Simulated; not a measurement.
# LaSe: the cost of one run

Computed with an electronic-structure code (DFT PBE, scalar-relativistic, plane waves, PAW, unless a step's input says otherwise).

40 further runs of the same task are left out: 40 set aside as unsound or not needed.

### 1 The starting structure

Symmetry: Fm-3m, No. 225, cubic system. Conventional cell: a = 6.107 Å, b = 6.107 Å, c = 6.107 Å, α = 90.00°, β = 90.00°, γ = 90.00°. La (site symmetry m-3m) has 6 Se at 3.05 Å as nearest neighbours. Se (site symmetry m-3m) has 6 La at 3.05 Å as nearest neighbours.

As a file:

```xyz
2
Lattice="0.0000 3.0536 3.0536 3.0536 0.0000 3.0536 3.0536 3.0536 0.0000" Properties=species:S:1:pos:R:3 pbc="T T T"
La    3.0536    3.0536    3.0536
Se    0.0000    0.0000    0.0000
```

It is the result of an earlier relaxation at this level (volume 28.47 Å³/atom; gap on the mesh: none (metal)).

### 2 The scan

The energy is mapped over volume and the cell's shape.

First coordinate, volume per atom: 9 values from 26.20 to 30.75 Å³. Second coordinate, length along [111] over the lengths across it, relative to the cubic cell: 9 values from 0.834 to 1.200.

Nothing else is relaxed (symmetry fixes all fractional coordinates). Energies count from the relaxed crystal. Points are written as (first, second).

### 3 Grid point (29.61 Å³, 0.834)

input.yaml

```yaml
crystal:
  lattice:
    - [-0.3646689119, 2.9226109427, 2.9226109427]
    - [2.9226109427, -0.3646689119, 2.9226109427]
    - [2.9226109427, 2.9226109427, -0.3646689119]
  atoms:
    - { symbol: La, position: [0.5, 0.5, 0.5] }
    - { symbol: Se, position: [0.0, 0.0, 0.0] }
basis:
  ecutwfc: 420
kpoints:
  mp_grid: { grid: [14, 14, 14] }
hamiltonian:
  xc: pbe
scf:
  occupations: { method: gaussian, width: 0.15 }
output:
  forces: true
  stress: true
  eigenvalues: true
```

Started as:

```sh
$ dft run input.yaml --threads 2 --pin off --max-ram 5120MiB --backend cpu --events-out ev --progress --plain --runs-dir out
```

**Question.** How long does this run take on 2 threads of Intel Xeon 6975P-C (Granite Rapids), shared host, and how much memory does it need?

About 4.3 s, with a peak of 0.59 GiB.
